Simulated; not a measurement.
**TlBi: how the settings move a single-point run**

How sensitive is a single-point run of TlBi to its settings? A reference run comes first, then six runs with altered input. The cell is built on a prototype (wurtzite) and needn't be the phase found in nature.

Program: an electronic-structure code. Level of theory: reference: DFT, r2SCAN, plane waves, PAW. These are calculated values, not measurements.

3 further runs of the same task are left out: 1 for a known fault of the program, 1 that didn't finish, 1 set aside as unsound or not needed. Runs told in other sessions of the task aren't counted.

## 1. The system as given

Symmetry: P6_3mc, No. 186, hexagonal system. Conventional cell: a = 4.894 Å, b = 4.894 Å, c = 7.953 Å, α = 90.00°, β = 90.00°, γ = 120.00°. Around Tl (site symmetry 3m) lie 4 Bi at 2.99 to 3.01 Å. Bi (site symmetry 3m) has 4 Tl at 2.99 to 3.01 Å in its first shell of neighbours.

Structure file:

```
Tl Bi
1.0
     4.89438    0.00000    0.00000
    -2.44719    4.23866    0.00000
     0.00000    0.00000    7.95273
Tl Bi
2 2
Direct
  0.33333 0.66667 0.99845
  0.66667 0.33333 0.49845
  0.33333 0.66667 0.37655
  0.66667 0.33333 0.87655
```

## 2. Baseline

File input.yaml:

```yaml
crystal:
  lattice:
    - [4.8943821545, 0.0, 0.0]
    - [-2.4471910773, 4.2386592816, 0.0]
    - [0.0, 0.0, 7.9527334333]
  atoms:
    - { symbol: Tl, position: [0.3333333333, 0.6666666667, -0.0015499564] }
    - { symbol: Tl, position: [0.6666666667, 0.3333333333, 0.4984500436] }
    - { symbol: Bi, position: [0.3333333333, 0.6666666667, 0.3765499564] }
    - { symbol: Bi, position: [0.6666666667, 0.3333333333, 0.8765499564] }
kpoints:
  mp_grid: { grid: [6, 6, 2] }
hamiltonian:
  xc: r2scan
scf:
  occupations: { method: fermi_dirac, width: 0.02 }
  n_extra_bands: 5
output:
  forces: true
  stress: true
  eigenvalues: true
```

On the command line:

```
$ dft run input.yaml --threads 4 --pin off --max-ram 3686MiB --backend cpu --events-out ev --progress --plain --runs-dir out
```

The log of the run, shortened:

```text
Warning: RAYON_NUM_THREADS=4 ignored (pool sized by the plan → 4); use --threads N
scf.n_extra_bands = 5 over 28 filled bands (N_el = 56.0): the run solves 33 bands
[...]
Pseudopotentials: kind: paw
Pseudopotential: Tl, paw, valence charge 13, recommended cutoff 500 eV (meta_gga), Tl.paw
Pseudopotential: Bi, paw, valence charge 15, recommended cutoff 500 eV (meta_gga), Bi.paw
Functional definition: r2SCAN
[...]
Crystal: 4 atoms, lattice volume = 164.984 Å³
Basis set: ecut = 500 eV, 4187 PW (Γ), exchange–correlation on 144×144×240 points (64 copies of the dense FFT grid, shifted against one another)
Bands: 33, of which v1, the nominal top of the filled ones, is band 28 counted from 1 (27 counted from 0)
Symmetry: 12 space group operations
Space group: P63mc (ITA 186), of the structure as read, at distance tolerance 5.5e-5 Å
k-points: 14 of 72
[...]
SCF iter   1: F=—  HF=-47738.553104 eV  |F-HF|=—  |Δ(HF+E_count)|=         —  Δρ=6.45e-3  dr2=4.21e-2  dr2_τ=2.77e-2  ethr=1.77e-3  ⟨swp⟩=7.6  Hψ=2025  notcnv=0
[...]
SCF iter   6: F=-47738.558449 eV  HF=-47738.558449 eV  |F-HF|=6.79e-8  |Δ(HF+E_count)|=   9.08e-7  Δρ=6.52e-6  dr2=5.05e-8  dr2_τ=3.43e-9  ethr=1.79e-10  ⟨swp⟩=8.2  Hψ=2432  notcnv=0
[...]
SCF converged after 6 iterations
Free energy (F): -47738.558449 eV
[...]
E sigma→0 (E₀):  -47738.557587 eV
Entropy (-TS):   -0.001724 eV (-0.431 meV/atom)
Fermi energy:    6.486739 eV
[...]
--- Forces (eV/Å), atoms counted from 1 ---
  atom   1  Tl     0.00000000    -0.00000000     0.02493898
  atom   2  Tl     0.00000000    -0.00000000     0.02493898
  atom   3  Bi     0.00000000     0.00000000    -0.02503668
  atom   4  Bi    -0.00000000    -0.00000000    -0.02503668
[...]
--- Stress (GPa, compression-positive) ---
        0.003302      -0.000000       0.000000
       -0.000000       0.003302       0.000000
        0.000000      -0.000000      -0.235584
  P = ⅓ Tr σ = -0.0763 GPa (-0.763 kbar)
--- Band table (eV; the first three rows and the last of 14) ---
[...]
```

Wall time 6.2 s (4 threads of Arm Neoverse N1, shared host); peak memory 0.7 GiB.

## 3. Changed: mixing.ndim 30

input.yaml, as its differences from that of step 2:

```diff
@@ -17,2 +17,4 @@
   n_extra_bands: 5
+  mixing: { ndim: 30 }
+  max_iter: 92
 output:
```

On the command line:

```
$ dft run input.yaml --threads 4 --pin off --max-ram 3686MiB --backend cpu --events-out ev --progress --plain --runs-dir out
```

The log of the run, shortened:

```text
Warning: RAYON_NUM_THREADS=4 ignored (pool sized by the plan → 4); use --threads N
scf.n_extra_bands = 5 over 28 filled bands (N_el = 56.0): the run solves 33 bands
[...]
[... 4 set-up lines as earlier in the session ...]
[...]
Crystal: 4 atoms, lattice volume = 164.984 Å³
Basis set: ecut = 500 eV, 4187 PW (Γ), exchange–correlation on 144×144×240 points (64 copies of the dense FFT grid, shifted against one another)
Bands: 33, of which v1, the nominal top of the filled ones, is band 28 counted from 1 (27 counted from 0)
[... 2 set-up lines as earlier in the session ...]
k-points: 14 of 72
[...]
SCF iter   1: F=—  HF=-47738.553104 eV  |F-HF|=—  |Δ(HF+E_count)|=         —  Δρ=6.45e-3  dr2=4.21e-2  dr2_τ=2.77e-2  ethr=1.77e-3  ⟨swp⟩=7.6  Hψ=2025  notcnv=0
[...]
SCF iter   6: F=-47738.558449 eV  HF=-47738.558449 eV  |F-HF|=6.79e-8  |Δ(HF+E_count)|=   9.08e-7  Δρ=6.52e-6  dr2=5.05e-8  dr2_τ=3.43e-9  ethr=1.79e-10  ⟨swp⟩=8.2  Hψ=2432  notcnv=0
[...]
SCF converged after 6 iterations
Free energy (F): -47738.558449 eV
[...]
E sigma→0 (E₀):  -47738.557587 eV
Entropy (-TS):   -0.001724 eV (-0.431 meV/atom)
Fermi energy:    6.486739 eV
[...]
--- Forces (eV/Å), atoms counted from 1 ---
  atom   1  Tl     0.00000000    -0.00000000     0.02493898
  atom   2  Tl     0.00000000    -0.00000000     0.02493898
  atom   3  Bi     0.00000000     0.00000000    -0.02503668
  atom   4  Bi    -0.00000000    -0.00000000    -0.02503668
[...]
--- Stress (GPa, compression-positive) ---
        0.003302      -0.000000       0.000000
       -0.000000       0.003302       0.000000
        0.000000      -0.000000      -0.235584
  P = ⅓ Tr σ = -0.0763 GPa (-0.763 kbar)
--- Band table (eV; the first three rows and the last of 14) ---
[...]
```

Wall time 6.2 s (4 threads of Arm Neoverse N1, shared host); peak memory 0.69 GiB.

Energy and cycle count are those of the reference, so the change (mixing) left the result and the number of cycles as they were.

## 4. Changing settings: ecutrho_ratio 8

input.yaml, as its differences from that of step 2:

```diff
@@ -17,2 +17,3 @@
   n_extra_bands: 5
+  max_iter: 68
 output:
@@ -21 +22,3 @@
   eigenvalues: true
+basis:
+  ecutrho_ratio: 8
```

On the command line:

```
$ dft run input.yaml --threads 4 --pin off --max-ram 3686MiB --backend cpu --events-out ev --progress --plain --runs-dir out
```

The log of the run, shortened:

```text
Warning: RAYON_NUM_THREADS=4 ignored (pool sized by the plan → 4); use --threads N
scf.n_extra_bands = 5 over 28 filled bands (N_el = 56.0): the run solves 33 bands
[...]
[... 4 set-up lines as earlier in the session ...]
[...]
Crystal: 4 atoms, lattice volume = 164.984 Å³
Basis set: ecut = 500 eV, 4187 PW (Γ), exchange–correlation on 216×216×360 points (64 copies of the dense FFT grid, shifted against one another)
Bands: 33, of which v1, the nominal top of the filled ones, is band 28 counted from 1 (27 counted from 0)
[... 2 set-up lines as earlier in the session ...]
k-points: 14 of 72
[...]
SCF iter   1: F=—  HF=-47738.553112 eV  |F-HF|=—  |Δ(HF+E_count)|=         —  Δρ=6.46e-3  dr2=4.21e-2  dr2_τ=2.77e-2  ethr=1.77e-3  ⟨swp⟩=7.5  Hψ=2016  notcnv=0
[...]
SCF iter   6: F=-47738.558431 eV  HF=-47738.558431 eV  |F-HF|=7.98e-8  |Δ(HF+E_count)|=   9.65e-7  Δρ=6.61e-6  dr2=5.29e-8  dr2_τ=2.64e-9  ethr=1.79e-10  ⟨swp⟩=8.4  Hψ=2475  notcnv=0
[...]
SCF converged after 6 iterations
Free energy (F): -47738.558431 eV
[...]
E sigma→0 (E₀):  -47738.557570 eV
Entropy (-TS):   -0.001724 eV (-0.431 meV/atom)
Fermi energy:    6.486745 eV
[...]
--- Forces (eV/Å), atoms counted from 1 ---
  atom   1  Tl     0.00000000     0.00000000     0.02493276
  atom   2  Tl     0.00000000     0.00000000     0.02493276
  atom   3  Bi     0.00000000     0.00000000    -0.02500249
  atom   4  Bi    -0.00000000    -0.00000000    -0.02500249
[...]
--- Stress (GPa, compression-positive) ---
        0.003326      -0.000000       0.000000
       -0.000000       0.003326       0.000000
        0.000000      -0.000000      -0.235594
  P = ⅓ Tr σ = -0.0763 GPa (-0.763 kbar)
--- Band table (eV; the first three rows and the last of 14) ---
[...]
```

Run time: 9.5 s. Hardware: 4 threads of Arm Neoverse N1, shared host; peak memory 1.6 GiB.

Changing the numerical grids leaves the energy as it was (0.0 meV/atom). Cost: 9.5 s against 6.2 s.

## 5. Changing settings: occupations.method gaussian, occupations.width 0.05

input.yaml, as its differences from that of step 2:

```diff
@@ -15,3 +15,3 @@
 scf:
-  occupations: { method: fermi_dirac, width: 0.02 }
+  occupations: { method: gaussian, width: 0.05 }
   n_extra_bands: 5
```

On the command line:

```
$ dft run input.yaml --threads 4 --pin off --max-ram 3686MiB --backend cpu --events-out ev --progress --plain --runs-dir out
```

The log of the run, shortened:

```text
Warning: RAYON_NUM_THREADS=4 ignored (pool sized by the plan → 4); use --threads N
scf.n_extra_bands = 5 over 28 filled bands (N_el = 56.0): the run solves 33 bands
[...]
[... 4 set-up lines as earlier in the session ...]
[...]
Crystal: 4 atoms, lattice volume = 164.984 Å³
Basis set: ecut = 500 eV, 4187 PW (Γ), exchange–correlation on 144×144×240 points (64 copies of the dense FFT grid, shifted against one another)
Bands: 33, of which v1, the nominal top of the filled ones, is band 28 counted from 1 (27 counted from 0)
[... 2 set-up lines as earlier in the session ...]
k-points: 14 of 72
[...]
SCF iter   1: F=—  HF=-47738.553021 eV  |F-HF|=—  |Δ(HF+E_count)|=         —  Δρ=6.45e-3  dr2=4.20e-2  dr2_τ=2.77e-2  ethr=1.77e-3  ⟨swp⟩=6.6  Hψ=1935  notcnv=0
[...]
SCF iter   6: F=-47738.558378 eV  HF=-47738.558378 eV  |F-HF|=7.45e-8  |Δ(HF+E_count)|=   1.26e-6  Δρ=6.94e-6  dr2=5.97e-8  dr2_τ=3.86e-9  ethr=1.79e-10  ⟨swp⟩=10.4  Hψ=2441  notcnv=0
[...]
SCF converged after 6 iterations
Free energy (F): -47738.558378 eV
[...]
E sigma→0 (E₀):  -47738.557574 eV
Entropy (-TS):   -0.001609 eV (-0.402 meV/atom)
Fermi energy:    6.487825 eV
[...]
--- Forces (eV/Å), atoms counted from 1 ---
  atom   1  Tl    -0.00000000     0.00000000     0.02605717
  atom   2  Tl     0.00000000    -0.00000000     0.02605717
  atom   3  Bi     0.00000000     0.00000000    -0.02617035
  atom   4  Bi     0.00000000    -0.00000000    -0.02617035
[...]
--- Stress (GPa, compression-positive) ---
        0.003182      -0.000000       0.000000
       -0.000000       0.003182       0.000000
        0.000000      -0.000000      -0.236405
  P = ⅓ Tr σ = -0.0767 GPa (-0.767 kbar)
--- Band table (eV; the first three rows and the last of 14) ---
[...]
```

Wall time 6 s (4 threads of Arm Neoverse N1, shared host); peak memory 0.69 GiB.

Changing the smearing leaves the energy as it was (0.0 meV/atom).

## 6. Changing settings: mp_grid.grid [4, 4, 4]

input.yaml, as its differences from that of step 2:

```diff
@@ -11,3 +11,3 @@
 kpoints:
-  mp_grid: { grid: [6, 6, 2] }
+  mp_grid: { grid: [4, 4, 4] }
 hamiltonian:
```

On the command line:

```
$ dft run input.yaml --threads 4 --pin off --max-ram 3686MiB --backend cpu --events-out ev --progress --plain --runs-dir out
```

The log of the run, shortened:

```text
Warning: RAYON_NUM_THREADS=4 ignored (pool sized by the plan → 4); use --threads N
scf.n_extra_bands = 5 over 28 filled bands (N_el = 56.0): the run solves 33 bands
[...]
[... 4 set-up lines as earlier in the session ...]
[...]
Crystal: 4 atoms, lattice volume = 164.984 Å³
Basis set: ecut = 500 eV, 4187 PW (Γ), exchange–correlation on 144×144×240 points (64 copies of the dense FFT grid, shifted against one another)
Bands: 33, of which v1, the nominal top of the filled ones, is band 28 counted from 1 (27 counted from 0)
[... 2 set-up lines as earlier in the session ...]
k-points: 12 of 64 (time reversal used)
[...]
SCF iter   1: F=—  HF=-47738.420966 eV  |F-HF|=—  |Δ(HF+E_count)|=         —  Δρ=6.48e-3  dr2=4.53e-2  dr2_τ=2.79e-2  ethr=1.77e-3  ⟨swp⟩=7.4  Hψ=1709  notcnv=0
[...]
SCF iter   6: F=-47738.426120 eV  HF=-47738.426120 eV  |F-HF|=9.27e-8  |Δ(HF+E_count)|=   1.80e-7  Δρ=7.20e-6  dr2=4.33e-8  dr2_τ=3.20e-9  ethr=1.79e-10  ⟨swp⟩=7.4  Hψ=2232  notcnv=0
[...]
SCF converged after 6 iterations
Free energy (F): -47738.426120 eV
[...]
E sigma→0 (E₀):  -47738.425327 eV
Entropy (-TS):   -0.001588 eV (-0.397 meV/atom)
Fermi energy:    6.542060 eV
[...]
--- Forces (eV/Å), atoms counted from 1 ---
  atom   1  Tl     0.00000000     0.00000000    -0.05828532
  atom   2  Tl    -0.00000000     0.00000000    -0.05828532
  atom   3  Bi     0.00000000     0.00000000     0.05817411
  atom   4  Bi    -0.00000000     0.00000000     0.05817411
[...]
--- Stress (GPa, compression-positive) ---
        0.448733      -0.000000       0.000000
       -0.000000       0.448733       0.000000
        0.000000       0.000000      -0.385238
  P = ⅓ Tr σ = 0.1707 GPa (1.707 kbar)
--- Band table (eV; the first three rows and the last of 12) ---
[...]
```

Run time: 5.5 s. Hardware: 4 threads of Arm Neoverse N1, shared host; peak memory 0.72 GiB.

Changing the k-point mesh moves the energy by +33.1 meV/atom, and the largest force goes from 0.03 to 0.06 eV/Å. Sampling errors of the energy have no fixed sign.

## 7. Changing settings: dispersion d3bj

input.yaml, as its differences from that of step 2:

```diff
@@ -14,2 +14,3 @@
   xc: r2scan
+  dispersion: d3bj
 scf:
```

On the command line:

```
$ dft run input.yaml --threads 4 --pin off --max-ram 3686MiB --backend cpu --events-out ev --progress --plain --runs-dir out
```

The log of the run, shortened:

```text
Warning: the engine holds no damping parameters fitted to this dispersion correction and functional, so the run takes those fitted to r2scan beside the three-body term, which d3bj leaves out (hamiltonian.dispersion, under Limitations)
Warning: RAYON_NUM_THREADS=4 ignored (pool sized by the plan → 4); use --threads N
scf.n_extra_bands = 5 over 28 filled bands (N_el = 56.0): the run solves 33 bands
[...]
[... 4 set-up lines as earlier in the session ...]
[...]
Crystal: 4 atoms, lattice volume = 164.984 Å³
Basis set: ecut = 500 eV, 4187 PW (Γ), exchange–correlation on 144×144×240 points (64 copies of the dense FFT grid, shifted against one another)
Bands: 33, of which v1, the nominal top of the filled ones, is band 28 counted from 1 (27 counted from 0)
[... 2 set-up lines as earlier in the session ...]
k-points: 14 of 72
[...]
SCF iter   1: F=—  HF=-47739.135863 eV  |F-HF|=—  |Δ(HF+E_count)|=         —  Δρ=6.45e-3  dr2=4.21e-2  dr2_τ=2.77e-2  ethr=1.77e-3  ⟨swp⟩=7.6  Hψ=2025  notcnv=0
[...]
SCF iter   6: F=-47739.141208 eV  HF=-47739.141208 eV  |F-HF|=6.79e-8  |Δ(HF+E_count)|=   9.08e-7  Δρ=6.52e-6  dr2=5.05e-8  dr2_τ=3.43e-9  ethr=1.79e-10  ⟨swp⟩=8.2  Hψ=2432  notcnv=0
[...]
SCF converged after 6 iterations
Free energy (F): -47739.141208 eV
[...]
E sigma→0 (E₀):  -47739.140346 eV
Entropy (-TS):   -0.001724 eV (-0.431 meV/atom)
Fermi energy:    6.486739 eV
[...]
--- Forces (eV/Å), atoms counted from 1 ---
  atom   1  Tl     0.00000000    -0.00000000     0.02483614
  atom   2  Tl     0.00000000    -0.00000000     0.02483614
  atom   3  Bi     0.00000000     0.00000000    -0.02493384
  atom   4  Bi    -0.00000000    -0.00000000    -0.02493384
[...]
--- Stress (GPa, compression-positive) ---
       -0.566349      -0.000000       0.000000
       -0.000000      -0.566349      -0.000000
        0.000000       0.000000      -0.801310
  P = ⅓ Tr σ = -0.6447 GPa (-6.447 kbar)
--- Band table (eV; the first three rows and the last of 14) ---
[...]
```

It took 6.2 s on 4 threads of Arm Neoverse N1, shared host; peak memory 0.7 GiB.

The energy moves by -145.7 meV/atom, nearly all of it the dispersion term itself (-145.7 meV/atom); that offset belongs to the model and is no gain or loss of stability; the pressure goes from -0.1 to -0.6 GPa. The damping parameters are borrowed, as the log notes.

## 8. Changed: ecutwfc 250

input.yaml, as its differences from that of step 2:

```diff
@@ -21 +21,3 @@
   eigenvalues: true
+basis:
+  ecutwfc: 250
```

On the command line:

```
$ dft run input.yaml --threads 4 --pin off --max-ram 3686MiB --backend cpu --events-out ev --progress --plain --runs-dir out
```

The log of the run, shortened:

```text
Warning: basis.ecutwfc = 250 eV is below the records' recommended 500 eV, and the density's cutoff is lower with it unless basis.ecutrho_ratio is high enough to keep the records' density cutoff: compare with a run at a higher cutoff
Warning: RAYON_NUM_THREADS=4 ignored (pool sized by the plan → 4); use --threads N
scf.n_extra_bands = 5 over 28 filled bands (N_el = 56.0): the run solves 33 bands
[...]
[... 4 set-up lines as earlier in the session ...]
[...]
Crystal: 4 atoms, lattice volume = 164.984 Å³
Basis set: ecut = 250 eV, 1473 PW (Γ), exchange–correlation on 108×108×180 points (64 copies of the dense FFT grid, shifted against one another)
Bands: 33, of which v1, the nominal top of the filled ones, is band 28 counted from 1 (27 counted from 0)
[... 2 set-up lines as earlier in the session ...]
k-points: 14 of 72
[...]
SCF iter   1: F=—  HF=-47734.564459 eV  |F-HF|=—  |Δ(HF+E_count)|=         —  Δρ=1.01e-2  dr2=6.74e-2  dr2_τ=7.99e-2  ethr=1.77e-3  ⟨swp⟩=6.9  Hψ=1883  notcnv=0
[...]
SCF iter   7: F=-47734.600128 eV  HF=-47734.600128 eV  |F-HF|=4.20e-9  |Δ(HF+E_count)|=   9.02e-8  Δρ=2.12e-6  dr2=9.83e-9  dr2_τ=7.13e-10  ethr=1.79e-10  ⟨swp⟩=8.0  Hψ=2064  notcnv=0
[...]
SCF converged after 7 iterations
Free energy (F): -47734.600128 eV
[...]
E sigma→0 (E₀):  -47734.599324 eV
Entropy (-TS):   -0.001608 eV (-0.402 meV/atom)
Fermi energy:    6.563442 eV
[...]
--- Forces (eV/Å), atoms counted from 1 ---
  atom   1  Tl    -0.00000000     0.00000000     0.01600001
  atom   2  Tl     0.00000000    -0.00000000     0.01600001
  atom   3  Bi     0.00000000     0.00000000    -0.01600036
  atom   4  Bi    -0.00000000    -0.00000000    -0.01600036
[...]
--- Stress (GPa, compression-positive) ---
        0.758370      -0.000000       0.000000
       -0.000000       0.758370       0.000000
       -0.000000       0.000000       0.458387
  P = ⅓ Tr σ = 0.6584 GPa (6.584 kbar)
--- Band table (eV; the first three rows and the last of 14) ---
[...]
```

Run time: 3.5 s. Hardware: 4 threads of Arm Neoverse N1, shared host; peak memory 0.45 GiB.

Changing the cutoff moves the energy by +989.6 meV/atom, and the pressure goes from -0.1 to 0.7 GPa. The lower cutoff gives the higher energy: the smaller basis describes the state less well. The log warns that the cutoff is under what these potentials recommend, so the shift is basis error. Cost: 7 SCF cycles against 6, 3.5 s against 6.2 s.

## 9. All runs together

| run | ending | energy change | pressure (GPa) | gap (eV) | force (eV/Å) | cycles | time |
| --- | --- | --- | --- | --- | --- | --- | --- |
| reference | converged | 0 | -0.1 | 0.00 | 0.03 | 6 | 6.2 s |
| 1: mixing.ndim 30 | converged | 0.0 meV/atom | -0.1 | 0.00 | 0.03 | 6 | 6.2 s |
| 2: ecutrho_ratio 8 | converged | 0.0 meV/atom | -0.1 | 0.00 | 0.03 | 6 | 9.5 s |
| 3: occupations.method gaussian, occupations.width 0.05 | converged | 0.0 meV/atom (σ→0) | -0.1 | 0.00 | 0.03 | 6 | 6 s |
| 4: mp_grid.grid [4, 4, 4] | converged | +33.1 meV/atom | 0.2 | 0.00 | 0.06 | 6 | 5.5 s |
| 5: dispersion d3bj | converged | -145.7 meV/atom (offset of the dispersion model) | -0.6 | 0.00 | 0.02 | 6 | 6.2 s |
| 6: ecutwfc 250 | converged | +989.6 meV/atom | 0.7 | 0.00 | 0.02 | 7 | 3.5 s |

Residual by cycle in the longest SCF loop of each run; runs are numbered as in the table. The quantity is the density residual dr2, in eV.

| cycle | reference | run 1 | run 2 | run 3 | run 4 | run 5 | run 6 |
| --- | --- | --- | --- | --- | --- | --- | --- |
| 1 | 0.0421 | 0.0421 | 0.0421 | 0.042 | 0.0453 | 0.0421 | 0.0674 |
| 2 | 0.0195 | 0.0195 | 0.0198 | 0.0192 | 0.0207 | 0.0195 | 0.0424 |
| 3 | 2.9e-4 | 2.9e-4 | 3.0e-4 | 2.8e-4 | 3.0e-4 | 2.9e-4 | 1.4e-4 |
| 4 | 2.5e-5 | 2.5e-5 | 2.5e-5 | 2.8e-5 | 1.8e-5 | 2.5e-5 | 1.5e-5 |
| 5 | 1.4e-6 | 1.4e-6 | 1.6e-6 | 1.3e-6 | 2.9e-6 | 1.4e-6 | 4.5e-6 |
| 6 | 5.1e-8 | 5.1e-8 | 5.3e-8 | 6.0e-8 | 4.3e-8 | 5.1e-8 | 1.4e-7 |
| 7 | - | - | - | - | - | - | 9.8e-9 |

What this shows: Run 6 ran under the cutoff that the potentials recommend, as the log warns, so basis error is mixed into its values, and swamps them where the cutoff is far short. Of the variants the dearest is «ecutrho_ratio 8» (9.5 s), the cheapest «ecutwfc 250» (3.5 s), on a shared host.
